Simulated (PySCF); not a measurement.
**C₄H₁₁B: NMR shifts at several levels of theory**

Aim: compute the NMR shifts of C₄H₁₁B (`CBCCC`) at several levels, and see how far they spread and what each costs.

Computed with PySCF 2.14.0, with density-fitted response routines of our own, on a single molecule in the gas phase. Atoms are numbered from 0 throughout.

**1. Starting geometry**

16 atoms, charge 0, multiplicity 1; geometry from: GFN2-xTB. The atoms were then displaced at random by about 0.01 Å, so the start is not that level's minimum.

Bonds of the start (Å): C0–B1 1.59, B1–C2 1.59, C2–C3 1.50, C3–C4 1.56, C0–H5 1.05, C0–H6 1.08, C0–H7 1.11, B1–H8 1.20, C2–H9 1.11, C2–H10 1.09, C3–H11 1.08, C3–H12 1.07, C4–H13 1.08, C4–H14 1.10, C4–H15 1.10.

**2. Optimising the geometry at PBE0-D3(BJ)/def2-SVP**

What the job is given:

```
{"job": {"xc": "PBE0", "basis": "def2-SVP", "d3": "d3bj", "grid": 1, "shake": 0.01, "kind": "geom"}, "charge": 0, "multiplicity": 1}
C      2.337040    -0.294740    -0.460170
B      1.479270     0.593890     0.544270
C     -0.107740     0.577250     0.627660
C     -0.823570    -0.358870    -0.296610
C     -2.367160    -0.259900    -0.100610
H      3.192130    -0.702810     0.001680
H      1.770480    -1.065690    -0.953450
H      2.714280     0.391410    -1.253850
H      2.056790     1.334970     1.284530
H     -0.374430     0.354030     1.681060
H     -0.458210     1.598020     0.479560
H     -0.611580    -0.119680    -1.324210
H     -0.573520    -1.381410    -0.119020
H     -2.911320    -0.919630    -0.757730
H     -2.637340    -0.526380     0.932020
H     -2.704150     0.777180    -0.274400
```

Run with:

```bash
$ OMP_NUM_THREADS=1 python probes_run.py task.json out
```

The driver reads the jobs from task.json and runs them one after another.

What it wrote:

```text
step   0  E = -183.52836380  max force = 0.046460
step   1  E = -183.53474951  max force = 0.006654
step   2  E = -183.53509612  max force = 0.001375
step   3  E = -183.53510049  max force = 0.001338
step   4  E = -183.53514560  max force = 0.000734
step   5  E = -183.53516133  max force = 0.000416
step   6  E = -183.53518400  max force = 0.000352
step   7  E = -183.53520741  max force = 0.000581
step   8  E = -183.53521819  max force = 0.000370
optimisation converged
```

Wall time 66 s (1 thread of Arm Neoverse V1, shared host); peak memory 0.52 GiB.

The steps of the relaxation:

| step | energy from step 0 (eV) | largest force component (eV/Å) |
| --- | --- | --- |
| 0 | 0.0000 | 2.3891 |
| 1 | -0.1738 | 0.3422 |
| 2 | -0.1832 | 0.0707 |
| 3 | -0.1833 | 0.0688 |
| 4 | -0.1845 | 0.0377 |
| 5 | -0.1850 | 0.0214 |
| 6 | -0.1856 | 0.0181 |
| 7 | -0.1862 | 0.0299 |
| 8 | -0.1865 | 0.0190 |

Distances of close pairs at the start and the end, largest changes first:

| bond | before (Å) | after (Å) | change (Å) |
| --- | --- | --- | --- |
| C0–H5 | 1.054 | 1.101 | +0.047 |
| C3–C4 | 1.559 | 1.521 | -0.038 |
| C3–H12 | 1.068 | 1.104 | +0.037 |
| C0–B1 | 1.592 | 1.563 | -0.029 |
| C3–H11 | 1.076 | 1.104 | +0.028 |
| C2–C3 | 1.498 | 1.524 | +0.026 |
| C0–H6 | 1.076 | 1.100 | +0.023 |
| C4–H13 | 1.078 | 1.101 | +0.023 |

The final coordinates are the input of the step that follows.

| at the end point | value |
| --- | --- |
| point group (found at 0.08 Å tolerance) | C1 |
| rotational constants (GHz, main isotopes) | 12.059, 2.257, 1.994 |
| dipole moment (D) | 0.44 |

**3. Nuclear shieldings: PBE0/pcSseg-1**

What the job is given:

```
{"job": {"kind": "nmr", "xc": "PBE0", "basis": "pcSseg-1", "pop": false}, "charge": 0, "multiplicity": 1}
C      2.295751    -0.653994    -0.200127
B      1.506997     0.430659     0.602277
C     -0.045960     0.634022     0.563092
C     -0.893132    -0.251873    -0.342346
C     -2.381801     0.053915    -0.280586
H      3.168240    -1.048103     0.344491
H      1.694899    -1.483518    -0.600132
H      2.720817    -0.112697    -1.070167
H      2.144854     1.209413     1.287327
H     -0.378450     0.541023     1.619332
H     -0.233409     1.706600     0.352151
H     -0.541944    -0.153042    -1.384773
H     -0.726250    -1.311230    -0.078795
H     -2.963617    -0.599635    -0.949165
H     -2.773868    -0.080571     0.740919
H     -2.586971     1.096777    -0.572889
```

Method: GIAO PBE0/pcSseg-1 NMR shielding, non-relativistic, gas phase.

What it wrote:

```text
coarse grid: 12256 points
cycle   1  E = -183.5481230989  dE =  1.127e-01  |g| = 4.470e-01  |ddm| = 3.188e+00
cycle   2  E = -183.5381696877  dE =  9.953e-03  |g| = 4.955e-01  |ddm| = 8.116e-01
cycle   3  E = -183.6036927376  dE = -6.552e-02  |g| = 2.715e-02  |ddm| = 4.447e-01
cycle   4  E = -183.6038256486  dE = -1.329e-04  |g| = 1.497e-02  |ddm| = 3.801e-02
cycle   5  E = -183.6038801021  dE = -5.445e-05  |g| = 3.151e-03  |ddm| = 1.388e-02
cycle   6  E = -183.6038825446  dE = -2.442e-06  |g| = 4.517e-04  |ddm| = 2.763e-03
final grid: 115136 points
cycle   7  E = -183.6317456055  dE = -3.040e-05  |g| = 7.875e-03  |ddm| = 2.598e-02
cycle   8  E = -183.6317403335  dE =  5.272e-06  |g| = 9.132e-03  |ddm| = 1.377e-02
cycle   9  E = -183.6317619015  dE = -2.157e-05  |g| = 3.318e-04  |ddm| = 7.395e-03
cycle  10  E = -183.6317619254  dE = -2.391e-08  |g| = 1.362e-04  |ddm| = 4.183e-04
cycle  11  E = -183.6317619300  dE = -4.544e-09  |g| = 2.454e-05  |ddm| = 1.137e-04
cycle  12  E = -183.6317619301  dE = -1.457e-10  |g| = 5.198e-06  |ddm| = 2.636e-05
converged SCF energy = -183.6317619301

GIAO shielding tensors (ppm)
atom      isotropic    diamagn.    paramagn.     s11        s22        s33       span
  0 C      170.789     252.719     -81.930    143.636    176.460    192.269     48.633
  1 B       12.069     189.791    -177.722    -70.693    -11.100    117.999    188.691
  2 C      147.351     251.654    -104.303    116.373    156.545    169.135     52.762
  3 C      163.573     247.620     -84.047    157.822    162.888    170.008     12.186
  4 C      165.477     245.072     -79.595    152.306    159.301    184.824     32.518
  5 H       29.884      28.219       1.665     26.310     27.608     35.734      9.424
  6 H       29.792      32.240      -2.448     25.573     30.549     33.253      7.680
  7 H       30.843      29.078       1.765     26.439     29.354     36.735     10.296
  8 H       23.766      29.204      -5.438     19.173     25.762     26.363      7.191
  9 H       29.904      31.416      -1.512     26.030     28.682     35.001      8.971
 10 H       29.680      31.648      -1.968     25.786     28.593     34.661      8.875
 11 H       29.930      32.750      -2.820     24.809     29.890     35.092     10.283
 12 H       29.736      32.580      -2.844     24.622     29.625     34.962     10.340
 13 H       29.995      27.985       2.010     25.330     27.609     37.046     11.716
 14 H       30.365      28.940       1.425     26.758     28.224     36.113      9.354
 15 H       30.370      28.992       1.378     26.692     28.294     36.124      9.432
```

Run time: 17 s. Hardware: 1 thread of Arm Neoverse V1, shared host; peak memory 0.69 GiB.

Shifts follow as δ = σ(reference) − σ, with reference shieldings (ppm) from runs at the same level and on the same kind of geometry: 1H TMS 31.27, 13C TMS 184.4, 11B BF3·OEt2 100.7. The references are single molecules in the gas phase. Atoms listed in one row are averaged.

| atoms | environment | σ (ppm) | δ (ppm) | δ scaled to CDCl3 |
| --- | --- | --- | --- | --- |
| C2 | sp3 CH2 bonded to B | 147.4 | 37.1 | 35.5 |
| C3 | sp3 CH2 | 163.6 | 20.8 | 19.7 |
| C4 | methyl carbon | 165.5 | 18.9 | 17.9 |
| C0 | methyl carbon bonded to B | 170.8 | 13.6 | 12.7 |
| H8 | hydrogen on a boron bonded to 2 C | 23.77 | 7.50 | – |
| H9, H10 | hydrogen on an sp3 CH2 bonded to B | 29.79 | 1.47 | 1.61 |
| H11, H12 | hydrogen on an sp3 CH2 | 29.83 | 1.43 | 1.58 |
| H5, H6, H7 | hydrogen on a methyl carbon bonded to B | 30.17 | 1.09 | 1.25 |
| H13, H14, H15 | hydrogen on a methyl carbon | 30.24 | 1.02 | 1.19 |
| B1 | boron bonded to 2 C, H | 12.1 | 88.7 | – |

The scaled column applies a straight-line fit of computed shieldings to shifts measured in CDCl3 (root-mean-square error 0.21 ppm for H, 2.0 ppm for C).

**4. NMR shieldings: mPW1PW91/pcSseg-1**

Same as in step 3 but for these lines:

```diff
@@ -1,2 +1,2 @@
-{"job": {"kind": "nmr", "xc": "PBE0", "basis": "pcSseg-1", "pop": false}, "charge": 0, "multiplicity": 1}
+{"job": {"kind": "nmr", "xc": "mPW1PW91", "basis": "pcSseg-1", "pop": false}, "charge": 0, "multiplicity": 1}
 C      2.295751    -0.653994    -0.200127
```

With the program's defaults for keys left out, this is: GIAO mPW1PW91/pcSseg-1 NMR shielding, non-relativistic, gas phase.

What it wrote:

```text
coarse grid: 12256 points
cycle   1  E = -183.7458579414  dE =  1.115e-01  |g| = 4.487e-01  |ddm| = 3.192e+00
cycle   2  E = -183.7366191394  dE =  9.239e-03  |g| = 4.940e-01  |ddm| = 8.116e-01
cycle   3  E = -183.8017603358  dE = -6.514e-02  |g| = 2.729e-02  |ddm| = 4.435e-01
cycle   4  E = -183.8018948474  dE = -1.345e-04  |g| = 1.502e-02  |ddm| = 3.791e-02
cycle   5  E = -183.8019495853  dE = -5.474e-05  |g| = 3.185e-03  |ddm| = 1.397e-02
cycle   6  E = -183.8019520908  dE = -2.506e-06  |g| = 4.369e-04  |ddm| = 2.781e-03
final grid: 115136 points
cycle   7  E = -183.8309085882  dE = -3.257e-05  |g| = 5.545e-03  |ddm| = 2.540e-02
cycle   8  E = -183.8309061514  dE =  2.437e-06  |g| = 6.396e-03  |ddm| = 9.786e-03
cycle   9  E = -183.8309167325  dE = -1.058e-05  |g| = 2.319e-04  |ddm| = 5.178e-03
cycle  10  E = -183.8309167424  dE = -9.954e-09  |g| = 1.293e-04  |ddm| = 3.326e-04
cycle  11  E = -183.8309167466  dE = -4.154e-09  |g| = 1.985e-05  |ddm| = 1.093e-04
cycle  12  E = -183.8309167467  dE = -9.635e-11  |g| = 3.785e-06  |ddm| = 2.086e-05
converged SCF energy = -183.8309167467

GIAO shielding tensors (ppm)
atom      isotropic    diamagn.    paramagn.     s11        s22        s33       span
  0 C      170.082     252.760     -82.679    143.421    175.630    191.194     47.773
  1 B       12.782     189.714    -176.933    -69.352     -9.976    117.673    187.025
  2 C      147.079     251.853    -104.774    116.454    156.200    168.582     52.128
  3 C      162.699     247.810     -85.110    156.993    161.988    169.117     12.124
  4 C      164.499     245.012     -80.513    151.486    158.365    183.646     32.160
  5 H       29.955      28.262       1.693     26.398     27.697     35.769      9.371
  6 H       29.861      32.325      -2.464     25.660     30.621     33.302      7.642
  7 H       30.898      29.153       1.745     26.530     29.425     36.739     10.209
  8 H       23.885      29.274      -5.389     19.352     25.853     26.450      7.098
  9 H       29.980      31.519      -1.539     26.113     28.758     35.068      8.955
 10 H       29.758      31.748      -1.990     25.868     28.672     34.735      8.866
 11 H       29.995      32.856      -2.862     24.907     29.956     35.121     10.214
 12 H       29.802      32.687      -2.885     24.720     29.693     34.994     10.274
 13 H       30.052      28.013       2.039     25.425     27.673     37.057     11.632
 14 H       30.413      28.982       1.431     26.823     28.290     36.126      9.303
 15 H       30.418      29.034       1.383     26.757     28.359     36.138      9.381
```

It took 25 s on 1 thread of Arm Neoverse V1, shared host; peak memory 0.73 GiB.

In short: δ C2 36.5, C3 20.8, C4 19.0, C0 13.5, H8 7.43, H9 1.45 ppm (means over like atoms).

**5. Shielding tensors: WP04/pcSseg-1**

Same as in step 4 but for these lines:

```diff
@@ -1,2 +1,2 @@
-{"job": {"kind": "nmr", "xc": "mPW1PW91", "basis": "pcSseg-1", "pop": false}, "charge": 0, "multiplicity": 1}
+{"job": {"kind": "nmr", "xc": "WP04", "basis": "pcSseg-1", "pop": false}, "charge": 0, "multiplicity": 1}
 C      2.295751    -0.653994    -0.200127
```

Level: GIAO WP04/pcSseg-1 NMR shielding, non-relativistic, gas phase.

What it wrote:

```text
coarse grid: 12256 points
cycle   1  E = -188.8247064733  dE =  1.749e-02  |g| = 7.168e-01  |ddm| = 3.315e+00
cycle   2  E = -188.7473201345  dE =  7.739e-02  |g| = 8.848e-01  |ddm| = 1.327e+00
cycle   3  E = -188.9610241684  dE = -2.137e-01  |g| = 5.129e-02  |ddm| = 8.109e-01
cycle   4  E = -188.9615502325  dE = -5.261e-04  |g| = 2.503e-02  |ddm| = 6.915e-02
cycle   5  E = -188.9616990619  dE = -1.488e-04  |g| = 5.660e-03  |ddm| = 2.161e-02
cycle   6  E = -188.9617069763  dE = -7.914e-06  |g| = 6.786e-04  |ddm| = 4.860e-03
final grid: 115136 points
cycle   7  E = -189.0040794100  dE = -5.507e-05  |g| = 8.660e-03  |ddm| = 3.355e-02
cycle   8  E = -189.0040666434  dE =  1.277e-05  |g| = 1.115e-02  |ddm| = 1.498e-02
cycle   9  E = -189.0040987062  dE = -3.206e-05  |g| = 3.573e-04  |ddm| = 8.686e-03
cycle  10  E = -189.0040987267  dE = -2.043e-08  |g| = 2.167e-04  |ddm| = 4.838e-04
cycle  11  E = -189.0040987381  dE = -1.142e-08  |g| = 3.025e-05  |ddm| = 1.667e-04
cycle  12  E = -189.0040987383  dE = -2.215e-10  |g| = 4.905e-06  |ddm| = 3.027e-05
converged SCF energy = -189.0040987383

GIAO shielding tensors (ppm)
atom      isotropic    diamagn.    paramagn.     s11        s22        s33       span
  0 C      161.248     252.899     -91.652    139.896    165.848    178.000     38.104
  1 B       11.849     191.372    -179.523    -65.079     -7.629    108.255    173.334
  2 C      139.705     252.935    -113.230    113.390    145.597    160.129     46.738
  3 C      148.992     249.322    -100.330    141.862    148.578    156.537     14.675
  4 C      152.309     245.730     -93.421    140.034    145.968    170.925     30.891
  5 H       30.397      28.193       2.204     27.053     28.289     35.848      8.795
  6 H       30.341      33.407      -3.066     26.372     31.022     33.631      7.260
  7 H       31.169      29.646       1.523     27.196     29.825     36.485      9.289
  8 H       25.130      30.039      -4.909     21.198     26.792     27.400      6.201
  9 H       30.386      32.265      -1.879     26.761     29.204     35.193      8.432
 10 H       30.200      32.483      -2.283     26.511     29.146     34.943      8.432
 11 H       30.315      33.938      -3.623     25.654     30.317     34.972      9.318
 12 H       30.136      33.763      -3.626     25.462     30.073     34.874      9.412
 13 H       30.387      28.055       2.332     26.227     28.125     36.808     10.582
 14 H       30.677      29.446       1.231     27.341     28.756     35.935      8.594
 15 H       30.684      29.506       1.178     27.281     28.822     35.949      8.668
```

Run time: 22 s. Hardware: 1 thread of Arm Neoverse V1, shared host; peak memory 0.69 GiB.

This run: δ C2 32.7, C3 23.5, C4 20.1, C0 11.2, H8 6.43, H11 1.34 ppm (means over like atoms).

**6. Nuclear shieldings: B97-2/pcSseg-1**

Same as in step 5 but for these lines:

```diff
@@ -1,2 +1,2 @@
-{"job": {"kind": "nmr", "xc": "WP04", "basis": "pcSseg-1", "pop": false}, "charge": 0, "multiplicity": 1}
+{"job": {"kind": "nmr", "xc": "B97-2", "basis": "pcSseg-1", "pop": false}, "charge": 0, "multiplicity": 1}
 C      2.295751    -0.653994    -0.200127
```

Level: GIAO B97-2/pcSseg-1 NMR shielding, non-relativistic, gas phase.

What it wrote:

```text
coarse grid: 12256 points
cycle   1  E = -183.7298607277  dE =  8.214e-02  |g| = 4.540e-01  |ddm| = 3.204e+00
cycle   2  E = -183.7156806133  dE =  1.418e-02  |g| = 5.169e-01  |ddm| = 8.538e-01
cycle   3  E = -183.7877991262  dE = -7.212e-02  |g| = 2.891e-02  |ddm| = 4.735e-01
cycle   4  E = -183.7879569223  dE = -1.578e-04  |g| = 1.494e-02  |ddm| = 4.017e-02
cycle   5  E = -183.7880107904  dE = -5.387e-05  |g| = 3.396e-03  |ddm| = 1.410e-02
cycle   6  E = -183.7880136833  dE = -2.893e-06  |g| = 4.288e-04  |ddm| = 3.015e-03
final grid: 115136 points
cycle   7  E = -183.8085608773  dE = -4.869e-05  |g| = 1.423e-03  |ddm| = 2.649e-02
cycle   8  E = -183.8085610438  dE = -1.664e-07  |g| = 1.259e-03  |ddm| = 3.019e-03
cycle   9  E = -183.8085614714  dE = -4.276e-07  |g| = 2.028e-04  |ddm| = 1.288e-03
cycle  10  E = -183.8085614809  dE = -9.489e-09  |g| = 7.644e-05  |ddm| = 2.449e-04
cycle  11  E = -183.8085614824  dE = -1.554e-09  |g| = 1.270e-05  |ddm| = 7.455e-05
cycle  12  E = -183.8085614825  dE = -4.258e-11  |g| = 3.284e-06  |ddm| = 1.415e-05
converged SCF energy = -183.8085614825

GIAO shielding tensors (ppm)
atom      isotropic    diamagn.    paramagn.     s11        s22        s33       span
  0 C      171.048     252.387     -81.339    146.229    176.143    190.771     44.543
  1 B       17.629     190.166    -172.537    -61.420     -3.111    117.418    178.838
  2 C      148.277     251.517    -103.240    119.126    156.181    169.525     50.399
  3 C      162.265     247.695     -85.430    156.438    161.547    168.809     12.370
  4 C      164.361     244.963     -80.602    151.506    158.092    183.486     31.980
  5 H       30.045      28.277       1.768     26.514     27.774     35.846      9.332
  6 H       29.958      32.418      -2.460     25.772     30.677     33.425      7.653
  7 H       30.948      29.211       1.737     26.657     29.465     36.722     10.065
  8 H       24.103      29.431      -5.327     19.790     25.991     26.529      6.738
  9 H       30.043      31.561      -1.518     26.236     28.810     35.083      8.846
 10 H       29.829      31.787      -1.958     25.987     28.736     34.763      8.776
 11 H       30.043      32.956      -2.913     25.008     30.037     35.084     10.076
 12 H       29.850      32.784      -2.935     24.819     29.773     34.957     10.137
 13 H       30.098      28.052       2.046     25.537     27.744     37.014     11.477
 14 H       30.463      29.065       1.397     26.926     28.367     36.094      9.168
 15 H       30.467      29.118       1.349     26.861     28.436     36.104      9.243
```

It took 19 s on 1 thread of Arm Neoverse V1, shared host; peak memory 0.69 GiB.

Key values: δ C2 35.4, C3 21.4, C4 19.3, C0 12.6, H8 7.27, H9 1.44 ppm (means over like atoms).

**7. NMR shieldings: BHandHLYP/pcSseg-1**

Same as in step 6 but for these lines:

```diff
@@ -1,2 +1,2 @@
-{"job": {"kind": "nmr", "xc": "B97-2", "basis": "pcSseg-1", "pop": false}, "charge": 0, "multiplicity": 1}
+{"job": {"kind": "nmr", "xc": "BHandHLYP", "basis": "pcSseg-1", "pop": false}, "charge": 0, "multiplicity": 1}
 C      2.295751    -0.653994    -0.200127
```

With the program's defaults for keys left out, this is: GIAO BHandHLYP/pcSseg-1 NMR shielding, non-relativistic, gas phase.

What it wrote:

```text
coarse grid: 12256 points
cycle   1  E = -183.6895323257  dE =  2.506e-01  |g| = 3.436e-01  |ddm| = 3.140e+00
cycle   2  E = -183.7096451480  dE = -2.011e-02  |g| = 2.413e-01  |ddm| = 4.734e-01
cycle   3  E = -183.7245546384  dE = -1.491e-02  |g| = 3.371e-02  |ddm| = 2.151e-01
cycle   4  E = -183.7248703971  dE = -3.158e-04  |g| = 8.993e-03  |ddm| = 3.750e-02
cycle   5  E = -183.7248901822  dE = -1.979e-05  |g| = 1.833e-03  |ddm| = 8.285e-03
cycle   6  E = -183.7248910797  dE = -8.975e-07  |g| = 3.093e-04  |ddm| = 1.686e-03
final grid: 115136 points
cycle   7  E = -183.7502247033  dE = -1.640e-05  |g| = 3.208e-03  |ddm| = 1.433e-02
cycle   8  E = -183.7502254688  dE = -7.655e-07  |g| = 2.708e-03  |ddm| = 4.456e-03
cycle   9  E = -183.7502273148  dE = -1.846e-06  |g| = 1.163e-04  |ddm| = 2.061e-03
cycle  10  E = -183.7502273180  dE = -3.173e-09  |g| = 7.084e-05  |ddm| = 2.102e-04
cycle  11  E = -183.7502273193  dE = -1.238e-09  |g| = 7.922e-06  |ddm| = 5.858e-05
cycle  12  E = -183.7502273193  dE = -2.177e-11  |g| = 1.934e-06  |ddm| = 1.258e-05
converged SCF energy = -183.7502273193

GIAO shielding tensors (ppm)
atom      isotropic    diamagn.    paramagn.     s11        s22        s33       span
  0 C      171.545     251.524     -79.979    145.875    177.439    191.322     45.447
  1 B       16.325     189.114    -172.789    -63.708     -4.895    117.578    181.286
  2 C      149.080     250.806    -101.727    119.435    157.206    170.598     51.163
  3 C      163.230     246.591     -83.361    157.913    162.277    169.498     11.584
  4 C      164.814     243.946     -79.132    151.784    158.825    183.833     32.049
  5 H       30.150      28.280       1.869     26.490     27.812     36.147      9.657
  6 H       30.071      32.302      -2.232     25.732     30.743     33.737      8.005
  7 H       31.075      29.193       1.881     26.672     29.584     36.969     10.297
  8 H       24.301      29.435      -5.133     20.190     25.955     26.759      6.569
  9 H       30.255      31.615      -1.359     26.332     29.000     35.434      9.102
 10 H       30.030      31.837      -1.807     26.073     28.905     35.111      9.039
 11 H       30.172      32.847      -2.675     25.069     30.087     35.359     10.290
 12 H       29.984      32.688      -2.704     24.881     29.833     35.239     10.358
 13 H       30.166      28.052       2.114     25.511     27.771     37.215     11.703
 14 H       30.511      29.018       1.492     26.850     28.401     36.280      9.430
 15 H       30.516      29.070       1.446     26.788     28.466     36.295      9.507
```

Run time: 17 s. Hardware: 1 thread of Arm Neoverse V1, shared host; peak memory 0.69 GiB.

In short: δ C2 34.9, C3 20.7, C4 19.2, C0 12.4, H8 7.14, H11 1.37 ppm (means over like atoms).

(Continued in part 2 of 2.)
